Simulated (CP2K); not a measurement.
# CH5AsN2Si (SMILES [H]/N=C1/[SiH2]N[AsH]1) at GFN1-xTB

What is the vertical ionisation energy of CH5AsN2Si at GFN1-xTB? 

Program for the calculation: CP2K 2026.2.

2 further runs of the same task are left out: 2 that didn't finish.

## 1. Starting point

CH5AsN2Si has 10 atoms, charge 0, and is taken as a singlet. As SMILES, `[H]/N=C1/[SiH2]N[AsH]1`. The shape comes from a force field and isn't a relaxed structure.

Bond lengths: N1–C2 1.238 Å, C2–Si3 1.836 Å, Si3–N4 1.804 Å, C2–As5 1.993 Å, N4–As5 1.952 Å, N1–H6 1.011 Å, Si3–H7 1.437 Å, Si3–H8 1.524 Å, N4–H9 1.012 Å, As5–H10 1.600 Å. Some angles: N1–C2–Si3 137.2°, N1–C2–As5 135.0°, Si3–C2–As5 87.7°, C2–Si3–N4 95.8°, Si3–N4–As5 89.9°, C2–As5–N4 86.4°, C2–N1–H6 124.9°, C2–Si3–H7 114.6°, C2–Si3–H8 112.7°, N4–Si3–H7 111.8°.

## 2. The energy at GFN1-xTB

gas.inp reads:

```
&GLOBAL
   PROJECT gas
   RUN_TYPE ENERGY
   PRINT_LEVEL MEDIUM
&END GLOBAL

&FORCE_EVAL
   METHOD QS
   &DFT
      &QS
         METHOD XTB
         EPS_DEFAULT 1.0E-10
         &XTB
            GFN_TYPE 1
            CHECK_ATOMIC_CHARGES F
         &END XTB
      &END QS
      &POISSON
         PERIODIC NONE
         POISSON_SOLVER ANALYTIC
      &END POISSON
      &SCF
         SCF_GUESS ATOMIC
         EPS_SCF 1.0E-07
         MAX_SCF 40
         &OT
            MINIMIZER CG
            PRECONDITIONER FULL_SINGLE_INVERSE
         &END OT
         &OUTER_SCF
            EPS_SCF 1.0E-07
            MAX_SCF 10
         &END OUTER_SCF
      &END SCF
      &PRINT
         &MOMENTS
            PERIODIC F
            REFERENCE COM
            MAX_MOMENT 1
         &END MOMENTS
         &MO_CUBES
            NLUMO 3
            NHOMO -1
            WRITE_CUBE F
         &END MO_CUBES
         &HIRSHFELD OFF
         &END HIRSHFELD
      &END PRINT
   &END DFT
   &SUBSYS
      &CELL
         ABC 12.7 11.7 10.9
         PERIODIC NONE
      &END CELL
      &COORD
         N     -1.928500     0.229600     1.046700
         C     -0.953500     0.015700     0.313600
         Si     0.363600     1.002900    -0.499600
         N      1.284200    -0.412100    -1.136000
         As    -0.082400    -1.614300    -0.431000
         H     -2.578200    -0.476500     1.366000
         H     -0.097800     1.858300    -1.558500
         H      1.268700     1.711900     0.500800
         H      2.091200    -0.533300    -0.537400
         H      0.715900    -1.833300     0.938300
      &END COORD
      &TOPOLOGY
         &CENTER_COORDINATES
         &END CENTER_COORDINATES
      &END TOPOLOGY
   &END SUBSYS
&END FORCE_EVAL
```

Run with:

```bash
$ OMP_NUM_THREADS=1 cp2k.psmp -i gas.inp > gas.out 2>&1
```

Output, shortened:

```text
CP2K| version string:                                       CP2K version 2026.2
[...]
 GLOBAL| Method name                                                        CP2K
[...]
 GLOBAL| Run type                                                         ENERGY
[...]
                             - Atoms:                                         10
[...]
                             - Spherical basis functions:                     40
[...]
 Number of electrons:                                                         28
[...]
     1 OT CG       0.80E-01    0.0     0.24115263       -14.8938426115 -1.49E+01
[...]
     4 OT CG       0.11E+00    0.0     0.00000007       -15.3712614131 -6.71E-13
  *** SCF run converged in     4 steps ***
[...]
 TB_DIPOLE| Moment [Debye]         -0.14450911      -1.08699099       0.66089505
 TB_DIPOLE| Derivative [a.u.]       0.00000000       0.00000000       0.00000000
[...]
 ENERGY| Total FORCE_EVAL ( QS ) energy [hartree]            -15.371261413092592
[...]
```

Wall time 1.2 s (1 thread of AMD EPYC 9R45 (Zen 5), shared host); peak memory 0.2 GiB.

## 3. The doublet cation at the same level

gas.inp reads:

```
&GLOBAL
   PROJECT_NAME gas
   RUN_TYPE ENERGY
   PRINT_LEVEL MEDIUM
&END

&FORCE_EVAL
   METHOD Quickstep
   &DFT
      CHARGE 1
      MULTIPLICITY 2
      SPIN_POLARIZED T
      &QS
         METHOD XTB
         EPS_DEFAULT 1.0E-10
         &XTB
            GFN_TYPE 1
            CHECK_ATOMIC_CHARGES F
         &END
      &END
      &POISSON
         PERIODIC NONE
         POISSON_SOLVER ANALYTIC
      &END
      &SCF
         SCF_GUESS ATOMIC
         EPS_SCF 1.0E-07
         MAX_SCF 40
         &OT ON
            MINIMIZER CG
            PRECONDITIONER FULL_SINGLE_INVERSE
         &END
         &OUTER_SCF
            EPS_SCF 1.0E-07
            MAX_SCF 10
         &END
      &END
      &PRINT
         &MOMENTS
            PERIODIC F
            REFERENCE COM
            MAX_MOMENT 1
         &END
         &MO_CUBES
            NLUMO 3
            NHOMO -1
            WRITE_CUBE F
         &END
         &HIRSHFELD OFF
         &END
      &END
   &END
   &SUBSYS
      &CELL
         ABC [angstrom] 12.7 11.7 10.9
         PERIODIC NONE
      &END
      &COORD
         N     -1.928500     0.229600     1.046700
         C     -0.953500     0.015700     0.313600
         Si     0.363600     1.002900    -0.499600
         N      1.284200    -0.412100    -1.136000
         As    -0.082400    -1.614300    -0.431000
         H     -2.578200    -0.476500     1.366000
         H     -0.097800     1.858300    -1.558500
         H      1.268700     1.711900     0.500800
         H      2.091200    -0.533300    -0.537400
         H      0.715900    -1.833300     0.938300
      &END
      &TOPOLOGY
         &CENTER_COORDINATES
         &END
      &END
   &END
&END
```

Run with:

```bash
$ OMP_NUM_THREADS=1 cp2k.psmp -i gas.inp > gas.out 2>&1
```

Output, shortened:

```text
CP2K| version string:                                       CP2K version 2026.2
[...]
 GLOBAL| Method name                                                        CP2K
[...]
 GLOBAL| Run type                                                         ENERGY
[...]
                             - Atoms:                                         10
[...]
                             - Spherical basis functions:                     40
[...]
 Number of electrons:                                                         14
[...]
     1 OT CG       0.80E-01    0.0     0.15462229       -14.1283610942 -1.41E+01
[...]
    11 OT CG       0.14E+00    0.0     0.00000008       -14.8907179793 -9.22E-13
  *** SCF run converged in    11 steps ***
[...]
 TB_DIPOLE| Moment [Debye]         -0.57900248       2.29873573       2.50737096
 TB_DIPOLE| Derivative [a.u.]       0.00000000       0.00000000       0.00000000
[...]
 ENERGY| Total FORCE_EVAL ( QS ) energy [hartree]            -14.890717979316534
[...]
```

Run time: 1.6 s. Hardware: 1 thread of AMD EPYC 9R45 (Zen 5), shared host; peak memory 0.2 GiB.

## 4. Outcome

At GFN1-xTB:

| quantity | value |
| --- | --- |
| singlet CH5AsN2Si: total energy | -15.37126 Eh |
| singlet CH5AsN2Si: dipole moment (from atomic charges alone) | 1.28 D |
| singlet CH5AsN2Si: HOMO energy | -10.00 eV |
| singlet CH5AsN2Si: dispersion energy | -11.32 kJ/mol |
| doublet cation: total energy | -14.89072 Eh |
| doublet cation: HOMO energy (highest over α and β) | -16.13 eV |
| doublet cation: dispersion energy | -11.32 kJ/mol |
| vertical ionisation energy (to the doublet cation) | 13.076 eV |

**Reading.** The vertical ionisation energy comes to 13.08 eV (302 kcal/mol). xTB total energies overstate such differences by several eV unless an empirical shift is taken off; none is applied here. The dipole (singlet CH5AsN2Si) comes from point charges on the atoms alone, without atomic dipoles, so it is partial.
